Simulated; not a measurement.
**B3I2: one candidate structure**

Aim: relax B3I2 from this start, anti-A-type sesquioxide type (P-3m1, No. 164), and see where it ends.

Method: DFT PBE, scalar-relativistic, plane waves, PAW.

## (1) The structure to begin with

The structure is trigonal, space group P-3m1 (No. 164). The conventional cell has a = 4.232 Å, b = 4.232 Å, c = 6.584 Å, α = 90.00°, β = 90.00°, γ = 120.00°. B (site symmetry -3m) has 6 I at 2.93 Å as nearest neighbours. B (site symmetry 3m) is surrounded by 4 I at 2.55 to 2.63 Å. I (site symmetry 3m) has 7 B at 2.55 to 2.93 Å as nearest neighbours.

As a file:

```xyz
5
Lattice="4.2318 0.0000 0.0000 -2.1159 3.6648 0.0000 0.0000 0.0000 6.5839" Properties=species:S:1:pos:R:3 pbc="T T T"
B     0.0000    0.0000    0.0000
B     0.0000    2.4432    4.2466
B     2.1159    1.2216    2.3373
I     0.0000    2.4432    1.6131
I     2.1159    1.2216    4.9709
```

## (2) Probe: one point at the start

input.yaml reads:

```yaml
crystal:
  lattice:
    - [4.2317616247, 0.0, 0.0]
    - [-2.1158808124, 3.6648130697, 0.0]
    - [0.0, 0.0, 6.5839336953]
  atoms:
    - { symbol: B, position: [0.0, 0.0, 0.0] }
    - { symbol: B, position: [0.3333333333, 0.6666666667, 0.645] }
    - { symbol: B, position: [0.6666666667, 0.3333333333, 0.355] }
    - { symbol: I, position: [0.3333333333, 0.6666666667, 0.245] }
    - { symbol: I, position: [0.6666666667, 0.3333333333, 0.755] }
basis:
  ecutwfc: 420
kpoints:
  mp_grid: { grid: [6, 6, 4] }
hamiltonian:
  xc: pbe
scf:
  occupations: { method: gaussian, width: 0.1 }
  lower_state_search: "off"
output:
  forces: true
  stress: true
  eigenvalues: true
```

Launch:

```bash
$ dft run input.yaml --threads 1 --pin off --max-ram 2560MiB --backend cpu --events-out ev --progress --plain --runs-dir out
```

Standard output (excerpt; [...] marks lines left out):

```text
[...]
SCF converged after 7 iterations
Free energy (F): -15481.986490 eV
[...]
E sigma→0 (E₀):  -15481.974892 eV
Entropy (-TS):   -0.023196 eV (-4.639 meV/atom)
Fermi energy:    8.481759 eV
[...]
--- Forces (eV/Å), atoms counted from 1 ---
  atom   1  B     -0.00000000    -0.00000000     0.00000000
  atom   2  B      0.00000000    -0.00000000     0.06377812
  atom   3  B     -0.00000000     0.00000000    -0.06377812
  atom   4  I      0.00000000    -0.00000000    -0.10228754
  atom   5  I     -0.00000000     0.00000000     0.10228754
[...]
--- Stress (GPa, compression-positive) ---
        1.325155       0.000000      -0.000000
        0.000000       1.325155      -0.000000
       -0.000000      -0.000000      -2.379752
  P = ⅓ Tr σ = 0.0902 GPa (0.902 kbar)
--- Band table (eV; the first three rows and the last of 24) ---
  k-point 0: bands = ["-38.6965", "-38.6965", "-38.6965", "-38.6965", "-38.6817", "-38.6817", "-38.6809", "-38.6809", "-38.6767", "-38.6765", "-7.2655", "-6.2594", "0.0044", "3.8484", "3.8484", "4.1200", "4.3624", "4.6975", "4.6975", "5.2567", "7.2473", "8.0584", "8.0584", "9.3008", [...]
[...]
```

Run time: 3.8 s. Hardware: 1 thread of Arm Neoverse V2, shared host; peak memory 0.35 GiB.

From the probe: pressure 0.1 GPa, largest force 0.10 eV/Å, gap on this mesh none (metal). By this gap the next run takes a mesh of 12×12×6.

## (3) The relaxation

input.yaml, as its differences from that of step 2:

```diff
@@ -14,3 +14,3 @@
 kpoints:
-  mp_grid: { grid: [6, 6, 4] }
+  mp_grid: { grid: [12, 12, 6] }
 hamiltonian:
@@ -19,3 +19,2 @@
   occupations: { method: gaussian, width: 0.1 }
-  lower_state_search: "off"
 output:
@@ -24 +23,6 @@
   eigenvalues: true
+relax:
+  adjacent_minimum: "off"
+  f_tol: 0.01
+  max_steps: 80
+  cell: { stress_tol: 0.05 }
```

Launch:

```bash
$ dft run input.yaml --threads 1 --pin off --max-ram 2560MiB --backend cpu --events-out ev --progress --plain --runs-dir out
```

Standard output:

```text
Warning: RAYON_NUM_THREADS=1 ignored (pool sized by the plan → 1); use --threads N
Engine: dft, aarch64-unknown-linux-gnu
Pseudopotentials: kind: paw
Pseudopotential: B, paw, valence charge 3, recommended cutoff 420 eV (normal), B.paw
Pseudopotential: I, paw, valence charge 17, recommended cutoff 420 eV (normal), I.paw
Functional definition: PBE
  parameter kappa = 0.804
  parameter beta = 0.06672455060314922
  exchange = pbe_x(kappa = kappa, mu = beta*pi^2/3)
  correlation = pbe_c(beta = beta)
Crystal: 5 atoms, lattice volume = 102.108 Å³
Basis set: ecut = 420 eV, 1973 PW (Γ), exchange–correlation on 60×60×90 points (8 copies of the dense FFT grid, shifted against one another)
Bands: 27, of which v1, the nominal top of the filled ones, is band 22 counted from 1 (21 counted from 0)
Symmetry: 12 space group operations
Space group: P-3m1 (ITA 164), of the structure as read, at distance tolerance 4.7e-5 Å
k-points: 100 of 864
Non-local potential: B, projectors of the file, l = 0: 2, l = 1: 2, l = 2: 1
Non-local potential: I, projectors of the file, l = 0: 2, l = 1: 2, l = 2: 2, l = 3: 2
PAW form: soft (Blöchl's): semilocal exchange-correlation on the pseudo side does not see the compensation charge
PAW one-centre angular grid: B, 110 points (default); XC on 64 Gauss nodes
PAW one-centre angular grid: I, 590 points (default); XC on 64 Gauss nodes
Initial density: superposition of atomic densities (neutral atoms: chi_scale 0, normalization atom), corrected by the library's trained network
Initial wavefunctions: pseudopotential atomic-orbital guess
Functional: x = pbe(κ = 0.804, μ = 0.2195149727645171), c = pbe(β = 0.06672455060314922)
SCF iter   1: F=—  HF=-15481.985749 eV  |F-HF|=—  |Δ(HF+E_count)|=         —  Δρ=3.51e-3  dr2=3.49e-2  ethr=1.77e-3  ⟨swp⟩=6.3  Hψ=12907  notcnv=0
preconditioner: auto → LDOS  [metal: Δε(μ)=0.011 eV  Ē_g=7.957 eV  σ=0.100 eV  W_gap=0.06  n_scr=22 (ndim 8)  ℏωp=17.6 eV  f_vac=0.016  D(μ)=3.74/eV (n_scr^D=34)  β→1.0]
SCF iter   2: F=—  HF=-15481.982177 eV  |F-HF|=—  |Δ(HF+E_count)|=   3.57e-3  Δρ=1.27e-3  dr2=4.67e-3  ethr=8.13e-5  ⟨swp⟩=1.4  Hψ=3639  notcnv=0  defer=2
SCF iter   3: F=—  HF=-15481.981966 eV  |F-HF|=—  |Δ(HF+E_count)|=   2.12e-4  Δρ=8.79e-4  dr2=7.24e-4  ethr=1.09e-5  ⟨swp⟩=2.8  Hψ=4777  notcnv=0  defer=2
SCF iter   4: F=—  HF=-15481.981691 eV  |F-HF|=—  |Δ(HF+E_count)|=   2.74e-4  Δρ=2.36e-4  dr2=1.30e-4  ethr=1.68e-6  ⟨swp⟩=2.0  Hψ=4767  notcnv=0  defer=2
SCF iter   5: F=—  HF=-15481.981677 eV  |F-HF|=—  |Δ(HF+E_count)|=   1.41e-5  Δρ=7.68e-5  dr2=6.77e-6  ethr=3.03e-7  ⟨swp⟩=2.0  Hψ=4411  notcnv=0  defer=2
SCF iter   6: F=—  HF=-15481.981676 eV  |F-HF|=—  |Δ(HF+E_count)|=   9.06e-7  Δρ=1.74e-5  dr2=3.27e-7  ethr=1.57e-8  ⟨swp⟩=2.9  Hψ=4497  notcnv=0  defer=2
SCF iter   7: F=-15481.981677 eV  HF=-15481.981676 eV  |F-HF|=1.15e-9  |Δ(HF+E_count)|=   2.30e-7  Δρ=3.19e-6  dr2=1.03e-8  ethr=2.33e-10  ⟨swp⟩=8.6  Hψ=12017  notcnv=0
SCF 1 converged in 7 iterations: F = -15481.981677 eV  dr2 = 1.03e-8
relax step   1: F+E_penalty+E_count = -15481.98167650 eV  Δ(F+E_penalty+E_count) = +0.000e0 eV  max|allowed force component| = 1.382e-1 eV/Å  Δτ_max = 0.0000 Å  P = -0.537 GPa  Ω = 102.108 Å³  (7 SCF iters, dr2 threshold 1.00e-7 eV, accepted)
Crystal: 5 atoms, lattice volume = 98.872 Å³
Basis set: ecut = 420 eV, 1935 PW (Γ), exchange–correlation on 60×60×90 points (8 copies of the dense FFT grid, shifted against one another)
Initial density: handed on by an earlier stage of this run
Initial wavefunctions: those handed on with the density
iter 1 solved again at ethr=5.10e-5 eV; its pass at ethr=3.10e-3 eV (dr2=2.19e-2 eV) is discarded
SCF iter   1: F=—  HF=-15482.071117 eV  |F-HF|=—  |Δ(HF+E_count)|=         —  Δρ=3.87e-3  dr2=1.99e-2  ethr=5.10e-5  ⟨swp⟩=2.0  Hψ=17276  notcnv=0
preconditioner: auto → LDOS  [metal: Δε(μ)=0.006 eV  Ē_g=8.014 eV  σ=0.100 eV  W_gap=0.03  n_scr=22 (ndim 8)  ℏωp=17.9 eV  f_vac=0.023  D(μ)=3.61/eV (n_scr^D=22)  β→1.0]
SCF iter   2: F=—  HF=-15482.067043 eV  |F-HF|=—  |Δ(HF+E_count)|=   4.07e-3  Δρ=1.71e-3  dr2=3.14e-3  ethr=4.64e-5  ⟨swp⟩=2.0  Hψ=4250  notcnv=0
SCF iter   3: F=—  HF=-15482.066843 eV  |F-HF|=—  |Δ(HF+E_count)|=   2.00e-4  Δρ=7.75e-4  dr2=6.38e-4  ethr=7.30e-6  ⟨swp⟩=2.0  Hψ=4863  notcnv=0
SCF iter   4: F=—  HF=-15482.066691 eV  |F-HF|=—  |Δ(HF+E_count)|=   1.52e-4  Δρ=2.11e-4  dr2=6.59e-5  ethr=1.48e-6  ⟨swp⟩=2.0  Hψ=4791  notcnv=0
SCF iter   5: F=—  HF=-15482.066690 eV  |F-HF|=—  |Δ(HF+E_count)|=   1.33e-6  Δρ=5.58e-5  dr2=4.98e-6  ethr=1.53e-7  ⟨swp⟩=2.3  Hψ=3511  notcnv=0
SCF iter   6: F=-15482.066690 eV  HF=-15482.066690 eV  |F-HF|=2.76e-8  |Δ(HF+E_count)|=   1.12e-7  Δρ=1.44e-5  dr2=3.04e-7  ethr=1.16e-9  ⟨swp⟩=5.4  Hψ=12779  notcnv=0
SCF 2 converged in 6 iterations: F = -15482.066690 eV  dr2 = 3.04e-7
relax step   2: F+E_penalty+E_count = -15482.06669000 eV  Δ(F+E_penalty+E_count) = -8.501e-2 eV  max|allowed force component| = 1.587e-1 eV/Å  Δτ_max = 0.0844 Å  P = -0.272 GPa  Ω = 98.872 Å³  energy of the carried Pulay correction = +1.160e-3 eV  (6 SCF iters, dr2 threshold 5.00e-7 eV, accepted)
Crystal: 5 atoms, lattice volume = 97.215 Å³
Basis set: ecut = 420 eV, 1933 PW (Γ), exchange–correlation on 60×60×90 points (8 copies of the dense FFT grid, shifted against one another)
iter 1 solved again at ethr=1.69e-4 eV; its pass at ethr=3.10e-3 eV (dr2=7.26e-2 eV) is discarded
SCF iter   1: F=—  HF=-15482.191869 eV  |F-HF|=—  |Δ(HF+E_count)|=         —  Δρ=5.86e-3  dr2=7.11e-2  ethr=1.69e-4  ⟨swp⟩=1.9  Hψ=16886  notcnv=0
preconditioner: auto → LDOS  [metal: Δε(μ)=0.002 eV  Ē_g=8.089 eV  σ=0.100 eV  W_gap=0.01  n_scr=22 (ndim 8)  ℏωp=18.1 eV  f_vac=0.027  D(μ)=3.01/eV (n_scr^D=22)  β→1.0]
SCF iter   2: F=—  HF=-15482.179613 eV  |F-HF|=—  |Δ(HF+E_count)|=   1.23e-2  Δρ=4.89e-3  dr2=3.58e-2  ethr=1.65e-4  ⟨swp⟩=3.2  Hψ=5467  notcnv=0
SCF iter   3: F=—  HF=-15482.173792 eV  |F-HF|=—  |Δ(HF+E_count)|=   5.82e-3  Δρ=9.86e-4  dr2=1.20e-3  ethr=8.33e-5  ⟨swp⟩=3.0  Hψ=5333  notcnv=0  defer=3
SCF iter   4: F=—  HF=-15482.173775 eV  |F-HF|=—  |Δ(HF+E_count)|=   1.66e-5  Δρ=4.13e-4  dr2=1.66e-4  ethr=2.79e-6  ⟨swp⟩=2.0  Hψ=4853  notcnv=0  defer=3
SCF iter   5: F=—  HF=-15482.173759 eV  |F-HF|=—  |Δ(HF+E_count)|=   1.64e-5  Δρ=6.33e-5  dr2=3.02e-6  ethr=3.86e-7  ⟨swp⟩=2.1  Hψ=4822  notcnv=0  defer=3
SCF iter   6: F=-15482.173762 eV  HF=-15482.173762 eV  |F-HF|=1.25e-9  |Δ(HF+E_count)|=   2.74e-6  Δρ=8.33e-6  dr2=7.90e-8  ethr=1.16e-9  ⟨swp⟩=7.7  Hψ=12669  notcnv=0
SCF 3 converged in 6 iterations: F = -15482.173762 eV  dr2 = 7.90e-8
relax step   3: F+E_penalty+E_count = -15482.17376167 eV  Δ(F+E_penalty+E_count) = -1.071e-1 eV  max|allowed force component| = 3.220e-1 eV/Å  Δτ_max = 0.1251 Å  P = +0.092 GPa  Ω = 97.215 Å³  energy of the carried Pulay correction = +1.768e-3 eV  (6 SCF iters, dr2 threshold 5.00e-7 eV, accepted)
[... from here on, the SCF cycles and remarks between the steps are left out ...]
relax step   4: F+E_penalty+E_count = -15482.30957212 eV  Δ(F+E_penalty+E_count) = -1.358e-1 eV  max|allowed force component| = 1.677e-1 eV/Å  Δτ_max = 0.1517 Å  P = +0.425 GPa  Ω = 95.575 Å³  energy of the carried Pulay correction = +2.380e-3 eV  (6 SCF iters, dr2 threshold 5.00e-7 eV, accepted)
relax step   5: F+E_penalty+E_count = -15482.36559156 eV  Δ(F+E_penalty+E_count) = -5.602e-2 eV  max|allowed force component| = 3.269e-1 eV/Å  Δτ_max = 0.1391 Å  P = +0.124 GPa  Ω = 95.721 Å³  energy of the carried Pulay correction = +2.325e-3 eV  (6 SCF iters, dr2 threshold 5.00e-7 eV, accepted)
relax step   6: F+E_penalty+E_count = -15482.48154005 eV  Δ(F+E_penalty+E_count) = -1.159e-1 eV  max|allowed force component| = 3.540e-1 eV/Å  Δτ_max = 0.1966 Å  P = -1.011 GPa  Ω = 97.691 Å³  energy of the carried Pulay correction = +1.592e-3 eV  (6 SCF iters, dr2 threshold 5.00e-7 eV, accepted)
relax step   7: F+E_penalty+E_count = -15482.59400439 eV  Δ(F+E_penalty+E_count) = -1.125e-1 eV  max|allowed force component| = 3.702e-1 eV/Å  Δτ_max = 0.1950 Å  P = -0.314 GPa  Ω = 97.415 Å³  energy of the carried Pulay correction = +1.694e-3 eV  (6 SCF iters, dr2 threshold 5.00e-7 eV, accepted)
relax step   8: F+E_penalty+E_count = -15482.71009437 eV  Δ(F+E_penalty+E_count) = -1.161e-1 eV  max|allowed force component| = 9.919e-2 eV/Å  Δτ_max = 0.1975 Å  P = +0.250 GPa  Ω = 98.596 Å³  energy of the carried Pulay correction = +1.260e-3 eV  (6 SCF iters, dr2 threshold 5.00e-7 eV, accepted)
relax step   9: F+E_penalty+E_count = -15482.70113979 eV  Δ(F+E_penalty+E_count) = +8.955e-3 eV  max|allowed force component| = 5.619e-1 eV/Å  Δτ_max = 0.1189 Å  P = -0.088 GPa  Ω = 100.230 Å³  energy of the carried Pulay correction = +6.685e-4 eV  (6 SCF iters, dr2 threshold 5.00e-7 eV, rejected (line search))
relax step  10: F+E_penalty+E_count = -15482.74611019 eV  Δ(F+E_penalty+E_count) = -3.602e-2 eV  max|allowed force component| = 2.219e-2 eV/Å  Δτ_max = 0.0904 Å  P = +0.336 GPa  Ω = 99.822 Å³  energy of the carried Pulay correction = +8.152e-4 eV  (8 SCF iters, accepted)
relax step  11: F+E_penalty+E_count = -15482.75722422 eV  Δ(F+E_penalty+E_count) = -1.111e-2 eV  max|allowed force component| = 5.019e-2 eV/Å  Δτ_max = 0.0464 Å  P = +0.134 GPa  Ω = 102.683 Å³  energy of the carried Pulay correction = -2.025e-4 eV  (6 SCF iters, dr2 threshold 5.00e-7 eV, accepted)
relax step  12: F+E_penalty+E_count = -15482.75838436 eV  Δ(F+E_penalty+E_count) = -1.160e-3 eV  max|allowed force component| = 1.133e-2 eV/Å  Δτ_max = 0.0258 Å  P = -0.007 GPa  Ω = 104.275 Å³  energy of the carried Pulay correction = -7.565e-4 eV  (5 SCF iters, dr2 threshold 5.00e-7 eV, accepted)
relax step  13: F+E_penalty+E_count = -15482.75840685 eV  Δ(F+E_penalty+E_count) = -2.249e-5 eV  max|allowed force component| = 3.290e-4 eV/Å  Δτ_max = 0.0014 Å  P = +0.000 GPa  Ω = 104.263 Å³  energy of the carried Pulay correction = -7.522e-4 eV  (5 SCF iters, dr2 threshold 8.02e-9 eV, accepted)
relax step  14: F+E_penalty+E_count = -15482.76321647 eV  Δ(F+E_penalty+E_count) = -4.810e-3 eV  max|allowed force component| = 6.566e-4 eV/Å  Δτ_max = 0.0000 Å  P = +0.045 GPa  Ω = 104.263 Å³  stress off target by 7.92e-2 GPa  SCF on the basis re-selected at this cell (its energy is not comparable with the rows above)  (7 SCF iters)
relax step  15: F+E_penalty+E_count = -15482.76325638 eV  Δ(F+E_penalty+E_count) = -3.990e-5 eV  max|allowed force component| = 3.776e-3 eV/Å  Δτ_max = 0.0023 Å  P = +0.003 GPa  Ω = 104.328 Å³  energy of the carried Pulay correction = -2.657e-5 eV  (6 SCF iters, dr2 threshold 1.57e-8 eV, accepted)
iter 1 solved again at ethr=2.63e-7 eV; its pass at ethr=3.10e-3 eV (dr2=1.13e-4 eV) is discarded
SCF iter   1: F=—  HF=-15482.762926 eV  |F-HF|=—  |Δ(HF+E_count)|=         —  Δρ=1.35e-4  dr2=3.98e-7  ethr=2.63e-7  ⟨swp⟩=3.4  Hψ=20130  notcnv=0
preconditioner: auto → LDOS  [metal: Δε(μ)=0.009 eV  Ē_g=8.320 eV  σ=0.100 eV  W_gap=0.05  n_scr=22 (ndim 8)  ℏωp=17.4 eV  f_vac=0.066  D(μ)=2.43/eV (n_scr^D=20)  β→1.0]
SCF iter   2: F=—  HF=-15482.763284 eV  |F-HF|=—  |Δ(HF+E_count)|=   3.58e-4  Δρ=1.50e-6  dr2=7.06e-9  ethr=9.27e-10  ⟨swp⟩=2.0  Hψ=3714  notcnv=0
SCF iter   3: F=—  HF=-15482.763284 eV  |F-HF|=—  |Δ(HF+E_count)|=  2.91e-11  Δρ=1.29e-6  dr2=3.36e-9  ethr=1.64e-11  ⟨swp⟩=2.0  Hψ=4701  notcnv=0
SCF iter   4: F=—  HF=-15482.763284 eV  |F-HF|=—  |Δ(HF+E_count)|=  8.22e-10  Δρ=2.93e-7  dr2=6.95e-11  ethr=7.81e-12  ⟨swp⟩=2.0  Hψ=4468  notcnv=0
SCF iter   5: F=-15482.763284 eV  HF=-15482.763284 eV  |F-HF|=1.09e-11  |Δ(HF+E_count)|=  4.73e-11  Δρ=7.99e-8  dr2=8.59e-12  ethr=1.00e-12  ⟨swp⟩=5.4  Hψ=10647  notcnv=0
SCF 16 converged in 5 iterations: F = -15482.763284 eV  dr2 = 8.59e-12
relax step  16: F+E_penalty+E_count = -15482.76328366 eV  Δ(F+E_penalty+E_count) = -2.729e-5 eV  max|allowed force component| = 3.768e-3 eV/Å  Δτ_max = 0.0000 Å  P = +0.003 GPa  Ω = 104.328 Å³  stress off target by 1.64e-2 GPa  SCF on the basis re-selected at this cell (its energy is not comparable with the rows above)  (5 SCF iters)
basis re-selected at this cell: Δ(F+E_penalty+E_count) = -2.729e-5 eV, ΔP = -0.000 GPa vs the last step (what re-selecting the basis moved, of the pressure what is left beyond the Pulay correction that the steps carried, after the strain that the cell walked since its last selection, with what the two solves' SCF thresholds leave and, on support functions, any second-order correction that the steps lacked; it is no measure of the basis error at this ecutwfc). This SCF's stress stands 1.64e-2 GPa from its target on what of the cell is left free (relax.cell.stress_tol is 5.00e-2 GPa) and its largest allowed force component is 3.77e-3 eV/Å (relax.f_tol is 1.00e-2 eV/Å): within both
SCF converged after 5 iterations
Free energy (F): -15482.763284 eV
Harris-Foulkes:  -15482.763284 eV  (|F-HF|=1.09e-11)
Internal energy: -15482.751156 eV  (E = F + TS)
E sigma→0 (E₀):  -15482.757220 eV
Entropy (-TS):   -0.012128 eV (-2.426 meV/atom)
Fermi energy:    8.266242 eV
--- Per-component energies (eV) ---
  E_band       = -740.354929
  E_kinetic    = 490.293063
  E_local      = -4152.102529  (includes V_loc(G=0)·N_el)
  E_nonlocal   = -138.361822
  E_hartree    = 2126.522968
  E_xc         = -343.783465
  E_vxc        = -360.173041  (∫ρ·V_xc dr)
  E_paw        = -9863.405306  (= ΣΔE_a)
  E_vpaw       = -833.056634  (= ΣTr[D̂ρ^β])
  E_aug_tail   = -0.000008  (compensation charges beyond the density's cutoff)
  E_ewald      = -3601.914057
  E_smearing   = -0.012128  (= −TS)
  E_closure    = 0.000000  (closes the sum)
  Σ components = -15482.763284   (vs F -15482.763284, Δ=0.00e0)
--- Forces (eV/Å), atoms counted from 1 ---
  atom   1  B      0.00000000     0.00000000     0.00000000
  atom   2  B     -0.00000000    -0.00000000    -0.00376762
  atom   3  B      0.00000000     0.00000000     0.00376762
  atom   4  I     -0.00000000    -0.00000000     0.00211349
  atom   5  I      0.00000000     0.00000000    -0.00211349
  max |Σ_I F_I| component: 7.40e-17 eV/Å
--- Stress (GPa, compression-positive) ---
       -0.003320       0.000000      -0.000000
        0.000000      -0.003320      -0.000000
       -0.000000      -0.000000       0.016422
  P = ⅓ Tr σ = 0.0033 GPa (0.033 kbar)
--- Band table (eV; the first three rows and the last of 100) ---
  k-point 0: bands = ["-39.0078", "-39.0078", "-39.0071", "-39.0071", "-38.9904", "-38.9904", "-38.9882", "-38.9882", "-38.9803", "-38.9792", "-7.9580", "-6.1137", "0.3072", "1.8051", "2.7194", "2.7194", "4.1562", "4.2157", "4.2157", "5.6462", "5.7746", "6.4436", "6.4436", "9.4861", "9.6561", "9.6561", "11.6717"]
  k-point 1: bands = ["-39.0078", "-39.0078", "-39.0071", "-39.0071", "-38.9903", "-38.9903", "-38.9882", "-38.9882", "-38.9803", "-38.9792", "-7.9223", "-6.1858", "0.4142", "1.7535", "2.7582", "2.7582", "4.1809", "4.1809", "4.2195", "5.3094", "6.3177", "6.4022", "6.4022", "9.4022", "9.5448", "9.5448", "10.7112"]
  k-point 2: bands = ["-39.0079", "-39.0079", "-39.0071", "-39.0071", "-38.9902", "-38.9902", "-38.9884", "-38.9884", "-38.9803", "-38.9792", "-7.8427", "-6.3359", "0.6872", "1.5431", "2.8447", "2.8447", "4.0986", "4.0986", "4.4451", "5.3357", "6.3297", "6.3297", "6.5457", "9.2324", "9.3401", "9.3401", "9.8576"]
  k-point 99: bands = ["-39.0079", "-39.0073", "-39.0073", "-39.0066", "-38.9907", "-38.9894", "-38.9894", "-38.9881", "-38.9796", "-38.9796", "-6.7325", "-6.7325", "-0.4634", "-0.4634", "-0.2616", "2.6978", "4.3727", "4.3727", "5.9175", "6.8952", "6.8952", "9.3441", "9.3441", "9.5881", "9.5881", "9.8571", "11.7030"]
--- Relaxed structure (14 steps of the walk, 13 accepted, 2 SCFs on fresh bases) ---
  F+E_penalty+E_count = -15482.76328366 eV   max|allowed force component| = 3.768e-3 eV/Å   (the final SCF, on the basis selected at the relaxed cell)
  cell:  # Å, volume = 104.3281 Å³
    - [4.539206869129342, 3.09646682694423e-11, -1.0636662006003751e-32]
    - [-2.2696034345914873, 3.9310684616833536, 9.59695208633936e-33]
    - [-1.6548918298892283e-32, 7.686656040469091e-33, 5.84669594559774]
  atoms:
    - { symbol: B, position: [1.310559508587585e-33, 8.12803160930721e-34, -5.269565449041976e-20] }
    - { symbol: B, position: [0.33333333333333326, 0.6666666666666665, 0.8277426732576623] }
    - { symbol: B, position: [0.6666666666666666, 0.33333333333333315, 0.1722573267423377] }
    - { symbol: I, position: [0.33333333333333326, 0.6666666666666665, 0.22086981804583952] }
    - { symbol: I, position: [0.6666666666666666, 0.33333333333333315, 0.7791301819541604] }
```

Wall time 4.3 min (1 thread of Arm Neoverse V2, shared host); peak memory 0.51 GiB.

Step by step:

```
step  E - E(step 1) (eV/cell)  largest force component (eV/Å)  pressure (GPa)  volume (Å³)
   1                   0.0000                          0.1382           -0.54       102.11
   2                  -0.0850                          0.1587           -0.27        98.87
   3                  -0.1921                          0.3220            0.09        97.22
   4                  -0.3279                          0.1677            0.42        95.58
   5                  -0.3839                          0.3269            0.12        95.72
   6                  -0.4999                          0.3540           -1.01        97.69
   7                  -0.6123                          0.3702           -0.31        97.42
   8                  -0.7284                          0.0992            0.25        98.60
   9                  -0.7195                          0.5619           -0.09       100.23
  10                  -0.7644                          0.0222            0.34        99.82
  11                  -0.7755                          0.0502            0.13       102.68
  12                  -0.7767                          0.0113           -0.01       104.28
  13                  -0.7767                          0.0003            0.00       104.26
  14                  -0.7815                          0.0007            0.05       104.26
  15                  -0.7816                          0.0038            0.00       104.33
  16                  -0.7816                          0.0038            0.00       104.33
```

Step 1 is the start. Steps 14, 16 each repeat the geometry before them on a plane-wave basis chosen anew, so the energy can jump there without any move. Step 9 was tried and not accepted.

|  | before | after | change |
| --- | --- | --- | --- |
| a (Å) | 4.232 | 4.539 | +7.3 % |
| b (Å) | 4.232 | 4.539 | +7.3 % |
| c (Å) | 6.584 | 5.847 | -11.2 % |
| volume (Å³/atom) | 20.42 | 20.87 | +2.2 % |
| shortest distance (Å) | 2.548 | 2.298 | -9.8 % |
| space group (0.01 Å) | P-3m1 | P-3m1 | same |

Forces and stress were held to the start's 12 operations: a distortion of lower symmetry was not tested.

(Continued in part 2 of 2.)
